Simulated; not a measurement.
# The pair FH···BrH: a pair, distance and turn

Aim: map the energy of the pair FH···BrH over two coordinates, and find its wells, ridges and stiffness.

Method: RHF-MP2, frozen core/def2-TZVPD; program: unnamed code.

## (1) The system as given

4 atoms, charge 0, spin multiplicity 1.

Atoms are counted from 1 here; the program's logs count them from 0.

Bond lengths: F1–H2 0.935 Å, Br3–H4 1.444 Å.

As a file:

```xyz
4
charge 0, multiplicity 1
F     0.3643   -0.2540   -1.2450
H     0.8361    0.5355   -1.4148
Br   -0.7990   -0.0016    2.0102
H    -0.4016   -0.2800    0.6498
```

## (2) The minimum at this level

input.yaml reads:

```yaml
crystal:
  periodic: [false, false, false]
  atoms:
    - { symbol: F, position_ang: [0.364296, -0.253959, -1.245048] }
    - { symbol: H, position_ang: [0.836141, 0.53555, -1.414762] }
    - { symbol: Br, position_ang: [-0.798951, -0.001568, 2.010151] }
    - { symbol: H, position_ang: [-0.401585, -0.280022, 0.64976] }
basis:
  gaussian: { orbitals: def2-TZVPD }
hamiltonian:
  xc: hf
output:
  forces: true
correlation:
  method: mp2
relax:
  f_tol: 0.003
  max_steps: 120
```

Started as:

```
$ dft run input.yaml --threads 1 --pin off --max-ram 2560MiB --backend cpu --events-out ev --progress --plain --runs-dir out
```

The log of the run, shortened:

```text
Warning: RAYON_NUM_THREADS=1 ignored (pool sized by the plan → 1); use --threads N
[...]
Functional definition: HF
[...]
840 factors; integrals over basis functions are off by at most 4.1e-4 eV
[...]
mean field -72737.85127098 eV, -2673.0667307220 hartree, gradient 2.1e-6 eV, S^2 0.000000; 0 other end points of the search recorded, 0 dependent functions left out
10 core orbitals not correlated: weight in the atoms' cores, before any rotation towards them, 1.000 or more for the frozen orbitals, at most 0.000 for the correlated occupied ones
reference -72737.85127098 eV, -2673.0667307220 hartree; 13, 13 occupied and 92, 92 virtual orbitals, 840 factors
second order -15.23460808 eV of doubles, -0.00000000 eV of singles
[...]
relax step   1: F+E_penalty+E_count = -72753.08587906 eV  Δ(F+E_penalty+E_count) = +0.000e0 eV  max|allowed force component| = 6.241e-1 eV/Å  Δτ_max = 0.0000 Å  (49 SCF iters, accepted)
[...]
relax step   7: F+E_penalty+E_count = -72753.10084097 eV  Δ(F+E_penalty+E_count) = -2.157e-4 eV  max|allowed force component| = 1.824e-3 eV/Å  Δτ_max = 0.0030 Å  (40 SCF iters, accepted)
[...]
relax step   8: F+E_penalty+E_count = -72753.10084238 eV  Δ(F+E_penalty+E_count) = -1.410e-6 eV  max|allowed force component| = 9.256e-4 eV/Å  Δτ_max = 0.0030 Å  (38 SCF iters, accepted)
[...]
840 factors; integrals over basis functions are off by at most 3.8e-4 eV
[...]
mean field -72737.89806603 eV, -2673.0684504084 hartree, gradient 1.5e-6 eV, S^2 0.000000; 1 other end points of the search recorded, 0 dependent functions left out
10 core orbitals not correlated: weight in the atoms' cores, before any rotation towards them, 1.000 or more for the frozen orbitals, at most 0.000 for the correlated occupied ones
reference -72737.89806603 eV, -2673.0684504084 hartree; 13, 13 occupied and 92, 92 virtual orbitals, 840 factors
second order -15.20277636 eV of doubles, -0.00000000 eV of singles
[...]
Total energy: -72753.10084238 eV, -2673.6271421347 hartree
Atom 0 at     0.389764    -0.204134    -1.245037 Å, force     0.000117     0.000035    -0.000250 eV/Å
Atom 1 at     0.885540     0.500675    -1.584121 Å, force    -0.000071    -0.000080     0.000075 eV/Å
Atom 2 at    -0.864624    -0.073874     2.082111 Å, force     0.000229    -0.000135    -0.000750 eV/Å
Atom 3 at    -0.410780    -0.222666     0.747148 Å, force    -0.000276     0.000180     0.000926 eV/Å
Dipole moment:     0.294318     0.260829    -0.404642 e Å
Checks for a lower state left out: cluster_reference
```

It took 28 s on 1 thread of Arm Neoverse V2, shared host; peak memory 0.23 GiB.

Step by step:

| step | energy from step 1 (eV) | largest force component (eV/Å) |
| --- | --- | --- |
| 1 | 0.0000 | 0.6241 |
| 2 | -0.0124 | 0.2495 |
| 3 | -0.0140 | 0.0798 |
| 4 | -0.0144 | 0.0331 |
| 5 | -0.0147 | 0.0057 |
| 6 | -0.0147 | 0.0793 |
| 7 | -0.0150 | 0.0018 |
| 8 | -0.0150 | 0.0009 |

Bond lengths before and after, largest changes first:

| bond | before (Å) | after (Å) | change (Å) |
| --- | --- | --- | --- |
| Br3–H4 | 1.444 | 1.418 | -0.027 |
| F1–H2 | 0.935 | 0.926 | -0.009 |

## (3) Reference: HBr by itself

input.yaml reads:

```yaml
crystal:
  periodic: [false, false, false]
  atoms:
    - { symbol: Br, position_ang: [-0.864624, -0.073874, 2.082111] }
    - { symbol: H, position_ang: [-0.41078, -0.222666, 0.747148] }
basis:
  gaussian: { orbitals: def2-TZVPD }
hamiltonian:
  xc: hf
output:
  forces: true
correlation:
  method: mp2
```

Started as:

```
$ dft run input.yaml --threads 1 --pin off --max-ram 2560MiB --backend cpu --events-out ev --progress --plain --runs-dir out
```

The log of the run, shortened:

```text
Warning: RAYON_NUM_THREADS=1 ignored (pool sized by the plan → 1); use --threads N
[...]
[... 1 set-up line as earlier in the session ...]
[...]
438 factors; integrals over basis functions are off by at most 1.1e-3 eV
[...]
mean field -70014.94434774 eV, -2573.0017469457 hartree, gradient 2.0e-6 eV, S^2 0.000000; 0 other end points of the search recorded, 0 dependent functions left out
9 core orbitals not correlated: weight in the atoms' cores, before any rotation towards them, 1.000 or more for the frozen orbitals, at most 0.000 for the correlated occupied ones
reference -70014.94434774 eV, -2573.0017469457 hartree; 9, 9 occupied and 48, 48 virtual orbitals, 438 factors
second order -7.77749513 eV of doubles, -0.00000000 eV of singles
[...]
Total energy: -70022.72184287 eV, -2573.2875646199 hartree
Atom 0 at    -0.864624    -0.073874     2.082111 Å, force     0.031786    -0.010421    -0.093497 eV/Å
Atom 1 at    -0.410780    -0.222666     0.747148 Å, force    -0.031786     0.010421     0.093497 eV/Å
Dipole moment:     0.059836    -0.019617    -0.176005 e Å
```

Run time: 0.65 s. Hardware: 1 thread of Arm Neoverse V2, shared host; peak memory 0.1 GiB.

## (4) The part HF alone

input.yaml reads:

```yaml
crystal:
  periodic: [false, false, false]
  atoms:
    - { symbol: F, position_ang: [0.389764, -0.204134, -1.245037] }
    - { symbol: H, position_ang: [0.88554, 0.500675, -1.584121] }
basis:
  gaussian: { orbitals: def2-TZVPD }
hamiltonian:
  xc: hf
output:
  forces: true
correlation:
  method: mp2
```

Started as:

```
$ dft run input.yaml --threads 1 --pin off --max-ram 2560MiB --backend cpu --events-out ev --progress --plain --runs-dir out
```

The log of the run, shortened:

```text
Warning: RAYON_NUM_THREADS=1 ignored (pool sized by the plan → 1); use --threads N
[...]
[... 1 set-up line as earlier in the session ...]
[...]
337 factors; integrals over basis functions are off by at most 1.7e-3 eV
[...]
mean field -2722.89265517 eV, -100.0644594347 hartree, gradient 1.5e-6 eV, S^2 0.000000; 0 other end points of the search recorded, 0 dependent functions left out
1 core orbitals not correlated: weight in the atoms' cores, before any rotation towards them, 1.000 or more for the frozen orbitals, at most 0.000 for the correlated occupied ones
reference -2722.89265517 eV, -100.0644594347 hartree; 4, 4 occupied and 44, 44 virtual orbitals, 337 factors
second order -7.37339775 eV of doubles, -0.00000000 eV of singles
[...]
Total energy: -2730.26605292 eV, -100.3354268041 hartree
Atom 0 at     0.389764    -0.204134    -1.245037 Å, force     0.056408     0.080191    -0.038580 eV/Å
Atom 1 at     0.885540     0.500675    -1.584121 Å, force    -0.056408    -0.080191     0.038580 eV/Å
Dipole moment:     0.202921     0.288478    -0.138787 e Å
```

Run time: 0.19 s. Hardware: 1 thread of Arm Neoverse V2, shared host; peak memory 0.073 GiB.

## (5) Plan of the scan

First coordinate, distance Br3···F1: 13 values from 2.989 to 4.389 Å. Second coordinate, turn of F1, H2 about its own atom F1: 12 values from −180 to 150 °, periodic.

Nothing else is relaxed (both partners rigid). Energies count from the two partners far apart, frozen as in the relaxed pair, each in its own basis (no counterpoise correction). Points are written as (first, second).

Of the runs on the grid, 3 are shown in the steps below; the others differ only in the two coordinates.

## (6) Grid point (2.989 Å, −90°)

input.yaml reads:

```yaml
crystal:
  periodic: [false, false, false]
  atoms:
    - { symbol: F, position_ang: [0.189119, -0.183298, -0.712844] }
    - { symbol: H, position_ang: [0.100072, 0.266423, 0.091735] }
    - { symbol: Br, position_ang: [-0.864624, -0.073874, 2.082111] }
    - { symbol: H, position_ang: [-0.41078, -0.222666, 0.747148] }
basis:
  gaussian: { orbitals: def2-TZVPD }
hamiltonian:
  xc: hf
output:
  forces: true
correlation:
  method: mp2
```

Started as:

```
$ dft run input.yaml --threads 1 --pin off --max-ram 2560MiB --backend cpu --events-out ev --progress --plain --runs-dir out
```

The log of the run, shortened:

```text
Warning: RAYON_NUM_THREADS=1 ignored (pool sized by the plan → 1); use --threads N
[...]
[... 1 set-up line as earlier in the session ...]
[...]
775 factors; integrals over basis functions are off by at most 1.2e-3 eV
[...]
mean field -72736.21563382 eV, -2673.0066221653 hartree, gradient 1.4e-6 eV, S^2 0.000000; 0 other end points of the search recorded, 0 dependent functions left out
10 core orbitals not correlated: weight in the atoms' cores, before any rotation towards them, 1.000 or more for the frozen orbitals, at most 0.000 for the correlated occupied ones
reference -72736.21563382 eV, -2673.0066221653 hartree; 13, 13 occupied and 92, 92 virtual orbitals, 775 factors
second order -15.49207523 eV of doubles, -0.00000000 eV of singles
[...]
Total energy: -72751.70770905 eV, -2673.5759454289 hartree
Atom 0 at     0.189119    -0.183298    -0.712844 Å, force     0.465985    -0.345318    -1.619141 eV/Å
Atom 1 at     0.100072     0.266423     0.091735 Å, force     1.825005     2.279057    -1.655206 eV/Å
Atom 2 at    -0.864624    -0.073874     2.082111 Å, force    -0.187521     0.163211     0.682863 eV/Å
Atom 3 at    -0.410780    -0.222666     0.747148 Å, force    -2.103469    -2.096950     2.591484 eV/Å
Dipole moment:     0.005339     0.106213     0.123611 e Å
```

It took 2.9 s on 1 thread of Arm Neoverse V2, shared host; peak memory 0.2 GiB.

That is 1.28 eV from the zero.

## (7) Grid point (3.519 Å, 0°)

input.yaml reads:

```yaml
crystal:
  periodic: [false, false, false]
  atoms:
    - { symbol: F, position_ang: [0.375966, -0.202701, -1.208437] }
    - { symbol: H, position_ang: [0.871741, 0.502108, -1.547521] }
    - { symbol: Br, position_ang: [-0.864624, -0.073874, 2.082111] }
    - { symbol: H, position_ang: [-0.41078, -0.222666, 0.747148] }
basis:
  gaussian: { orbitals: def2-TZVPD }
hamiltonian:
  xc: hf
output:
  forces: true
correlation:
  method: mp2
```

Started as:

```
$ dft run input.yaml --threads 1 --pin off --max-ram 2560MiB --backend cpu --events-out ev --progress --plain --runs-dir out
```

The log of the run, shortened:

```text
Warning: RAYON_NUM_THREADS=1 ignored (pool sized by the plan → 1); use --threads N
[...]
[... 1 set-up line as earlier in the session ...]
[...]
775 factors; integrals over basis functions are off by at most 1.2e-3 eV
[...]
mean field -72737.89421068 eV, -2673.0683087270 hartree, gradient 2.1e-6 eV, S^2 0.000000; 0 other end points of the search recorded, 0 dependent functions left out
10 core orbitals not correlated: weight in the atoms' cores, before any rotation towards them, 1.000 or more for the frozen orbitals, at most 0.000 for the correlated occupied ones
reference -72737.89421068 eV, -2673.0683087270 hartree; 13, 13 occupied and 92, 92 virtual orbitals, 775 factors
second order -15.20624368 eV of doubles, -0.00000000 eV of singles
[...]
Total energy: -72753.10045436 eV, -2673.6271278752 hartree
Atom 0 at     0.375966    -0.202701    -1.208437 Å, force     0.003420    -0.006318    -0.016765 eV/Å
Atom 1 at     0.871741     0.502108    -1.547521 Å, force     0.003129     0.005179    -0.001197 eV/Å
Atom 2 at    -0.864624    -0.073874     2.082111 Å, force    -0.004297    -0.000057     0.010747 eV/Å
Atom 3 at    -0.410780    -0.222666     0.747148 Å, force    -0.002252     0.001196     0.007216 eV/Å
Dipole moment:     0.296361     0.260754    -0.409883 e Å
```

Run time: 2.6 s. Hardware: 1 thread of Arm Neoverse V2, shared host; peak memory 0.2 GiB.

On the map this point reads −0.11 eV.

## (8) Point (3.190 Å, −150°)

input.yaml reads:

```yaml
crystal:
  periodic: [false, false, false]
  atoms:
    - { symbol: F, position_ang: [0.25998, -0.190657, -0.900796] }
    - { symbol: H, position_ang: [-0.213894, -0.576181, -0.204848] }
    - { symbol: Br, position_ang: [-0.864624, -0.073874, 2.082111] }
    - { symbol: H, position_ang: [-0.41078, -0.222666, 0.747148] }
basis:
  gaussian: { orbitals: def2-TZVPD }
hamiltonian:
  xc: hf
output:
  forces: true
correlation:
  method: mp2
```

Started as:

```
$ dft run input.yaml --threads 1 --pin off --max-ram 2560MiB --backend cpu --events-out ev --progress --plain --runs-dir out
```

The log of the run, shortened:

```text
Warning: RAYON_NUM_THREADS=1 ignored (pool sized by the plan → 1); use --threads N
[...]
[... 1 set-up line as earlier in the session ...]
[...]
775 factors; integrals over basis functions are off by at most 1.1e-3 eV
[...]
mean field -72736.58320618 eV, -2673.0201302001 hartree, gradient 1.5e-6 eV, S^2 0.000000; 0 other end points of the search recorded, 0 dependent functions left out
10 core orbitals not correlated: weight in the atoms' cores, before any rotation towards them, 1.000 or more for the frozen orbitals, at most 0.000 for the correlated occupied ones
reference -72736.58320618 eV, -2673.0201302001 hartree; 13, 13 occupied and 92, 92 virtual orbitals, 775 factors
second order -15.41617092 eV of doubles, -0.00000000 eV of singles
[...]
Total energy: -72751.99937710 eV, -2673.5866640320 hartree
Atom 0 at     0.259980    -0.190657    -0.900796 Å, force     0.401340     0.139372    -0.830901 eV/Å
Atom 1 at    -0.213894    -0.576181    -0.204848 Å, force     0.227538    -1.148814    -2.055408 eV/Å
Atom 2 at    -0.864624    -0.073874     2.082111 Å, force    -0.121755    -0.103542     0.173024 eV/Å
Atom 3 at    -0.410780    -0.222666     0.747148 Å, force    -0.507123     1.112984     2.713285 eV/Å
Dipole moment:    -0.122699    -0.118027     0.156711 e Å
```

Run time: 2.9 s. Hardware: 1 thread of Arm Neoverse V2, shared host; peak memory 0.21 GiB.

On the map this point reads 0.99 eV.

## (9) The map

156 points were computed. Energies in eV, from the two partners far apart, frozen as in the relaxed pair, each in its own basis (no counterpoise correction):

| turn of F1, H2 about its own atom F1 (°) ↓, distance Br3···F1 (Å) → | 2.989 | 3.032 | 3.103 | 3.190 | 3.290 | 3.400 | 3.519 | 3.647 | 3.782 | 3.925 | 4.073 | 4.228 | 4.389 |
| --- | --- | --- | --- | --- | --- | --- | --- | --- | --- | --- | --- | --- | --- |
| 150 | 0.18 | 0.13 | 0.07 | 0.02 | −0.02 | −0.05 | −0.06 | −0.06 | −0.06 | −0.06 | −0.05 | −0.05 | −0.04 |
| 120 | 0.08 | 0.04 | −0.01 | −0.05 | −0.08 | −0.10 | −0.11 | −0.11 | −0.10 | −0.09 | −0.08 | −0.07 | −0.06 |
| 90 | 0.09 | 0.05 | 0.00 | −0.05 | −0.08 | −0.10 | −0.11 | −0.11 | −0.10 | −0.09 | −0.08 | −0.07 | −0.06 |
| 60 | 0.11 | 0.07 | 0.01 | −0.03 | −0.07 | −0.09 | −0.10 | −0.10 | −0.10 | −0.09 | −0.08 | −0.07 | −0.06 |
| 30 | 0.10 | 0.06 | 0.01 | −0.04 | −0.07 | −0.10 | −0.10 | −0.11 | −0.10 | −0.09 | −0.08 | −0.07 | −0.07 |
| 0 | 0.07 | 0.03 | −0.02 | −0.06 | −0.09 | −0.11 | −0.11 | −0.11 | −0.11 | −0.10 | −0.09 | −0.07 | −0.06 |
| −30 | 0.10 | 0.06 | 0.01 | −0.03 | −0.06 | −0.08 | −0.09 | −0.09 | −0.09 | −0.08 | −0.07 | −0.06 | −0.05 |
| −60 | 0.36 | 0.30 | 0.22 | 0.15 | 0.09 | 0.05 | 0.02 | 0.00 | −0.01 | −0.01 | −0.01 | −0.01 | −0.01 |
| −90 | 1.28 | 1.13 | 0.91 | 0.71 | 0.54 | 0.40 | 0.30 | 0.22 | 0.17 | 0.13 | 0.10 | 0.08 | 0.06 |
| −120 | 3.42 | 2.89 | 2.21 | 1.62 | 1.17 | 0.84 | 0.60 | 0.44 | 0.33 | 0.25 | 0.19 | 0.15 | 0.12 |
| −150 | 1.86 | 1.62 | 1.29 | 0.99 | 0.74 | 0.55 | 0.40 | 0.30 | 0.22 | 0.17 | 0.13 | 0.10 | 0.08 |
| −180 | 0.57 | 0.49 | 0.39 | 0.29 | 0.20 | 0.14 | 0.09 | 0.06 | 0.04 | 0.03 | 0.02 | 0.01 | 0.01 |

On the same grid, largest force on an atom (eV/Å):

```csv
"turn of F1, H2 about its own atom F1 (°) ↓, distance Br3···F1 (Å) →",2.989,3.032,3.103,3.190,3.290,3.400,3.519,3.647,3.782,3.925,4.073,4.228,4.389
150,0.7,0.6,0.4,0.4,0.3,0.2,0.2,0.2,0.2,0.2,0.2,0.2,0.1
120,0.8,0.7,0.5,0.3,0.2,0.1,0.1,0.1,0.1,0.1,0.1,0.1,0.1
90,0.9,0.8,0.6,0.4,0.2,0.1,0.0,0.0,0.1,0.1,0.1,0.1,0.1
60,0.9,0.8,0.6,0.4,0.2,0.1,0.1,0.0,0.1,0.1,0.1,0.1,0.1
30,1.0,0.8,0.6,0.4,0.3,0.1,0.1,0.0,0.1,0.1,0.1,0.1,0.1
0,0.9,0.8,0.6,0.4,0.2,0.1,0.0,0.0,0.1,0.1,0.1,0.1,0.1
−30,0.8,0.6,0.4,0.3,0.2,0.2,0.1,0.1,0.1,0.1,0.1,0.1,0.1
−60,1.2,1.0,0.9,0.7,0.6,0.5,0.4,0.3,0.3,0.2,0.2,0.2,0.2
−90,3.9,3.5,2.8,2.2,1.7,1.3,1.0,0.7,0.5,0.4,0.3,0.3,0.2
−120,13.1,10.7,7.7,5.3,3.6,2.4,1.7,1.2,0.8,0.6,0.5,0.4,0.3
−150,5.9,5.1,4.0,3.0,2.2,1.6,1.2,0.9,0.6,0.5,0.4,0.3,0.3
−180,1.7,1.5,1.3,1.0,0.8,0.6,0.5,0.4,0.3,0.3,0.2,0.2,0.2
```

## (10) What came out

```
                       quantity                                                                      value
                   lowest point                                                    (3.519 Å, 0°), −0.11 eV
         highest computed point                                 (2.989 Å, −120°), 3.53 eV above the lowest
largest force on an atom (eV/Å)  0.0 at (3.519 Å, 0°) to 13.1 at (2.989 Å, −120°); 0.0 at the lowest point
        time for the whole task                                           7.9 min on 1 thread, shared host
```

What this shows: The lowest computed point is at (3.519 Å, 0°), −0.11 eV from the two partners far apart, frozen as in the relaxed pair, each in its own basis (no counterpoise correction). The grid is coarse, so the true minimum lies between grid points and may sit elsewhere than the lowest one. The highest computed point, (2.989 Å, −120°), lies 3.53 eV above the lowest. Between some neighbouring points the energy changes steeply; a change of electronic state there was not ruled out. Without a counterpoise correction the wells come out somewhat too deep.
